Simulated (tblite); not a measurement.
# One shape, several levels: SiNH3OF2 (SMILES N[Si](O)(F)F)

Wanted: a comparison of 3 runs (GFN2-xTB, GFN1-xTB, IPEA1-xTB) of SiNH3OF2. 

The results are computed with tblite 0.8.0.

### 1 Starting point

SiNH3OF2 has 8 atoms, charge 0, and is taken as a singlet. As SMILES, `N[Si](O)(F)F`. The N1–H7 distance was set to 1.811 Å, away from the relaxed value. At this shape the atoms don't form one bonded unit as the SMILES string has it.

Bond lengths: N1–Si2 1.686 Å, Si2–O3 1.619 Å, Si2–F4 1.581 Å, Si2–F5 1.584 Å, N1–H6 1.006 Å, O3–H8 0.958 Å. Angles: N1–Si2–O3 112.4°, N1–Si2–F4 115.5°, N1–Si2–F5 106.2°, O3–Si2–F4 104.1°, O3–Si2–F5 112.9°, F4–Si2–F5 105.9°, Si2–N1–H6 121.2°, Si2–O3–H8 117.2°.

### 2 Energy and gradient at GFN2-xTB (run 1)

File molecule.xyz:

```xyz
8

N     -0.546774     0.316761     0.658342
Si     0.045226    -1.056239    -0.119858
O      0.282826    -2.288939     0.901842
F     -0.892074    -1.660439    -1.240358
F      1.371026    -0.605939    -0.860158
H     -1.370474     0.275361     1.234842
H     -0.311700     1.959400    -0.068300
H      0.782826    -2.107239     1.698442
```

File xtb_job.py:

```python
import json
import numpy as np
from ase.io import read
from tblite.ase import TBLite
from ase.units import kcal, mol as mol_
from ase.units import Debye

mol = read("molecule.xyz")
start = mol.get_positions()

mol.calc = TBLite(method="GFN2-xTB", multiplicity=1, accuracy=0.1)
print(f"Potential energy: {mol.get_potential_energy() / (kcal / mol_):.6f} kcal/mol")
print(f"Dipole: {np.linalg.norm(mol.get_dipole_moment()) / Debye:.4f} D")
print("Charges:", np.round(mol.get_charges(), 4))
print("Forces (eV/angstrom):")
for a, F in zip(mol, mol.get_forces()):
    print(f"{a.symbol:<2} {F[0]:11.6f} {F[1]:11.6f} {F[2]:11.6f}")
json.dump(dict(energy=mol.get_potential_energy(), forces=mol.get_forces().tolist(), dipole=mol.get_dipole_moment().tolist(), charges=mol.get_charges().tolist(),
               symbols=mol.get_chemical_symbols(), start=start.tolist(), final=mol.positions.tolist()), open("results.json", "w"))
```

The run is started by

```
$ python xtb_job.py
```

Standard output:

```text
------------------------------------------------------------
  cycle        total energy    energy error   density error
------------------------------------------------------------
      1     -19.31622485177  -1.9417457E+01   3.1950018E-01
      2     -19.71345234925  -3.9722750E-01   2.1091518E-01
      3     -19.76189087981  -4.8438531E-02   1.0071659E-01
      4     -19.76552883461  -3.6379548E-03   4.8479650E-02
      5     -19.77558635277  -1.0057518E-02   1.7067030E-02
      6     -19.77598344805  -3.9709528E-04   8.9771558E-03
      7     -19.77592727223   5.6175828E-05   6.3125822E-03
      8     -19.77621758988  -2.9031765E-04   1.2509697E-03
      9     -19.77621745289   1.3698083E-07   4.4820240E-04
     10     -19.77621814498  -6.9208493E-07   2.2413207E-04
     11     -19.77621846849  -3.2351163E-07   3.7836852E-05
     12     -19.77621847017  -1.6745787E-09   1.1985392E-05
     13     -19.77621847036  -1.9595703E-10   4.7641190E-06
     14     -19.77621847042  -5.7127636E-11   1.5286504E-06
------------------------------------------------------------

 total:                                   0.009 sec
Potential energy: -12409.764448 kcal/mol
Dipole: 3.7417 D
Charges: [-0.3295  0.662  -0.4405 -0.2534 -0.2686  0.172   0.1431  0.3149]
Forces (eV/angstrom):
N     0.644448    3.018731   -0.751640
Si   -0.078138    0.048571    0.227489
O     0.114119    0.354452    0.046238
F    -0.150978   -0.270505   -0.361372
F     0.302457    0.012141   -0.187521
H    -0.077722    0.538099   -0.255099
H    -0.670012   -3.527793    1.445604
H    -0.084174   -0.173695   -0.163700
```

Wall time 1.6 s (1 thread of Intel Xeon at 2.50GHz (Skylake/Cascade Lake), shared host).

### 3 Energy and forces at GFN1-xTB (run 2)

File job.py:

```python
import json
import numpy as np
from tblite.interface import Calculator

symbols = ["N", "Si", "O", "F", "F", "H", "H", "H"]
numbers = np.array([7, 14, 8, 9, 9, 1, 1, 1])
positions = np.array([  # bohr
    [-1.033253, 0.598592, 1.244086],
    [0.085465, -1.996002, -0.226499],
    [0.534464, -4.325468, 1.704234],
    [-1.685776, -3.137775, -2.343937],
    [2.590864, -1.145059, -1.625463],
    [-2.589821, 0.520357, 2.333513],
    [-0.589028, 3.702729, -0.129068],
    [1.479327, -3.982105, 3.209590],
])

calc = Calculator("GFN1-xTB", numbers, positions, charge=0, uhf=0)
calc.set("accuracy", 0.1)
res = calc.singlepoint()

print(f"total energy: {res.get('energy') * 2625.4996:.8f} kJ/mol")
eps = np.atleast_2d(res.get("orbital-energies")) * 27.211386
occ = np.atleast_2d(res.get("orbital-occupations"))
filled = occ.sum(axis=0) if eps.shape[0] == 1 else occ[0]
homo = np.nonzero(filled > 0.5)[0].max()
print(f"HOMO {eps[0, homo]:.4f} eV")
if homo + 1 < eps.shape[1]:
    print(f"LUMO {eps[0, homo + 1]:.4f} eV, gap {eps[0, homo + 1] - eps[0, homo]:.4f} eV")
mu = res.get("dipole") * 2.541746
print(f"dipole: {np.linalg.norm(mu):.4f} D, components " + " ".join(f"{c:.4f}" for c in mu))
q = res.get("charges")
g = res.get("gradient")
print("atom     charge      dE/dx        dE/dy        dE/dz   (Eh/bohr)")
for i, s in enumerate(symbols):
    print(f"{s:<2}{i + 1:<3} {q[i]:9.4f} {g[i, 0]:12.7f} {g[i, 1]:12.7f} {g[i, 2]:12.7f}")
print(f"gradient norm {np.linalg.norm(g):.6f} Eh/bohr")
out = {k: np.asarray(res.get(k)).tolist() for k in ("energy", "gradient", "charges", "dipole", "orbital-energies", "orbital-occupations")}
out.update(symbols=symbols, positions=(positions * 0.529177210903).tolist())
json.dump(out, open("results.json", "w"))
```

The run is started by

```
$ python job.py
```

Standard output:

```text
------------------------------------------------------------
  cycle        total energy    energy error   density error
------------------------------------------------------------
      1     -21.41224396778  -2.1513392E+01   7.5914302E-01
      2     -21.73049983891  -3.1825587E-01   3.5951778E-01
      3     -21.74108366875  -1.0583830E-02   2.2714001E-01
      4     -21.76488388294  -2.3800214E-02   5.9410164E-02
      5     -21.76749203663  -2.6081537E-03   3.4756324E-02
      6     -21.77168909318  -4.1970565E-03   6.9730729E-03
      7     -21.77152685119   1.6224199E-04   7.9821171E-03
      8     -21.77173553220  -2.0868101E-04   6.9698981E-04
      9     -21.77173594095  -4.0874777E-07   5.9975293E-04
     10     -21.77173720407  -1.2631271E-06   1.1266367E-05
     11     -21.77173720319   8.8832408E-10   1.9484670E-05
     12     -21.77173720424  -1.0541967E-09   4.9572161E-06
     13     -21.77173720431  -7.3324458E-11   1.5361189E-06
------------------------------------------------------------

 total:                                   0.010 sec
total energy: -57161.68732123 kJ/mol
HOMO -11.3865 eV
LUMO -8.9447 eV, gap 2.4418 eV
dipole: 4.0225 D, components -0.5353 2.0386 3.4260
atom     charge      dE/dx        dE/dy        dE/dz   (Eh/bohr)
N 1     -0.3855   -0.0089983   -0.0636971    0.0204893
Si2      0.6341   -0.0030205    0.0003585    0.0157985
O 3     -0.4883   -0.0062150   -0.0094618   -0.0091226
F 4     -0.2286    0.0019057    0.0016294    0.0035278
F 5     -0.2407   -0.0020489    0.0000890    0.0007080
H 6      0.2117    0.0019355   -0.0155642    0.0011922
H 7      0.1320    0.0143377    0.0759779   -0.0325342
H 8      0.3652    0.0021038    0.0106683   -0.0000591
gradient norm 0.111598 Eh/bohr
```

Wall time 0.39 s (1 thread of Intel Xeon at 2.50GHz (Skylake/Cascade Lake), shared host).

### 4 Energy and gradient at IPEA1-xTB (run 3)

molecule.xyz is that of step 2.

File script.py:

```python
import json
import numpy as np
from tblite.interface import Calculator
from tblite.interface import symbols_to_numbers

symbols = list(map(str, np.loadtxt("molecule.xyz", skiprows=2, usecols=0, dtype=str, ndmin=1)))
numbers = np.array(symbols_to_numbers(symbols))
positions = np.loadtxt("molecule.xyz", skiprows=2, usecols=(1, 2, 3), ndmin=2) / 0.529177210903

xtb = Calculator("IPEA1-xTB", numbers, positions, charge=0, uhf=0)
xtb.set("accuracy", 0.1)
xtb.add("spin-polarization", 1.0)
sp = xtb.singlepoint()

print(f"total energy: {sp.get('energy'):.8f} Eh")
eps = np.atleast_2d(sp.get("orbital-energies")) * 27.211386
occ = np.atleast_2d(sp.get("orbital-occupations"))
filled = occ.sum(axis=0) if eps.shape[0] == 1 else occ[0]
homo = np.nonzero(filled > 0.5)[0].max()
print("  MO   occupation   energy/eV")
for i in range(max(0, homo - 4), min(eps.shape[1], homo + 5)):
    print(f"{i + 1:4d} {filled[i]:10.4f} {eps[0, i]:12.4f}")
mu = sp.get("dipole") * 2.541746
print(f"Dipole moment: {np.linalg.norm(mu):.4f} D, components " + " ".join(f"{c:.4f}" for c in mu))
q = sp.get("charges")
g = sp.get("gradient")
print("atom     charge      dE/dx        dE/dy        dE/dz   (Eh/bohr)")
for i, s in enumerate(symbols):
    print(f"{s:<2}{i + 1:<3} {q[i]:9.4f} {g[i, 0]:12.7f} {g[i, 1]:12.7f} {g[i, 2]:12.7f}")
print(f"gradient norm {np.linalg.norm(g):.6f} Eh/bohr")
out = {k: np.asarray(sp.get(k)).tolist() for k in ("energy", "gradient", "charges", "dipole", "orbital-energies", "orbital-occupations")}
out.update(symbols=symbols, positions=(positions * 0.529177210903).tolist())
json.dump(out, open("results.json", "w"))
```

The run is started by

```
$ python script.py
```

Standard output:

```text
------------------------------------------------------------
  cycle        total energy    energy error   density error
------------------------------------------------------------
      1     -22.52376392938  -2.2644796E+01   4.9027439E-01
      2     -22.75644231174  -2.3267838E-01   2.9262765E-01
      3     -22.87683657354  -1.2039426E-01   2.2363844E-01
      4     -23.04793751333  -1.7110094E-01   3.3770267E-02
      5     -23.05422928902  -6.2917757E-03   1.2568603E-02
      6     -23.05468505834  -4.5576932E-04   7.6318925E-03
      7     -23.05500549598  -3.2043765E-04   3.8785731E-03
      8     -23.05512032195  -1.1482597E-04   1.1585634E-03
      9     -23.05512938519  -9.0632419E-06   4.2616364E-04
     10     -23.05513082518  -1.4399892E-06   1.1758876E-05
     11     -23.05513082529  -1.0922463E-10   8.7656899E-06
     12     -23.05513082579  -4.9872284E-10   1.0670878E-06
------------------------------------------------------------

 total:                                   0.019 sec
total energy: -23.05513083 Eh
  MO   occupation   energy/eV
  12     1.0000     -14.1997
  13     1.0000     -13.9731
  14     1.0000     -13.6952
  15     1.0000     -13.0459
  16     1.0000     -11.7686
  17     0.0000      -8.9395
  18     0.0000      -5.6119
  19     0.0000      -4.6783
  20     0.0000      -0.3588
Dipole moment: 4.0274 D, components -0.7104 1.8981 3.4804
atom     charge      dE/dx        dE/dy        dE/dz   (Eh/bohr)
N 1     -0.3008   -0.0144231   -0.0642129    0.0383617
Si2      0.4310   -0.0076542    0.0093398    0.0067371
O 3     -0.2894   -0.0043834   -0.0325988    0.0030603
F 4     -0.2007   -0.0031719   -0.0007196   -0.0037291
F 5     -0.2050    0.0042035    0.0008438   -0.0015841
H 6      0.1648    0.0043909   -0.0211805   -0.0033479
H 7      0.1614    0.0168629    0.0917079   -0.0403203
H 8      0.2388    0.0041754    0.0168202    0.0008223
gradient norm 0.135023 Eh/bohr
```

It took 0.4 s on 1 thread of Intel Xeon at 2.50GHz (Skylake/Cascade Lake), shared host.

### 5 Overview of the runs

```csv
run,level,spin polarization,energy (Eh),dipole moment (D),largest force (eV/Å),wall time
1,GFN2-xTB,–,-19.776218,3.74,3.871,1.6 s
2,GFN1-xTB,–,-21.771737,4.02,4.314,0.39 s
3,IPEA1-xTB,1,-23.055131,4.03,5.224,0.4 s
```

### 6 Results

| quantity | value |
| --- | --- |
| run 3: total energy | -23.05513 Eh |
| run 3: dipole moment | 4.03 D |
| run 3: HOMO energy | -11.77 eV |
| run 3: LUMO energy | -8.94 eV |
| run 3: HOMO–LUMO gap | 2.83 eV |
| run 3: largest force on an atom | 5.224 eV/Å |

What this shows: The dipole moment runs from 3.74 D (GFN2-xTB) to 4.03 D (IPEA1-xTB). All runs together took 2.4 s, the longest 1.6 s.
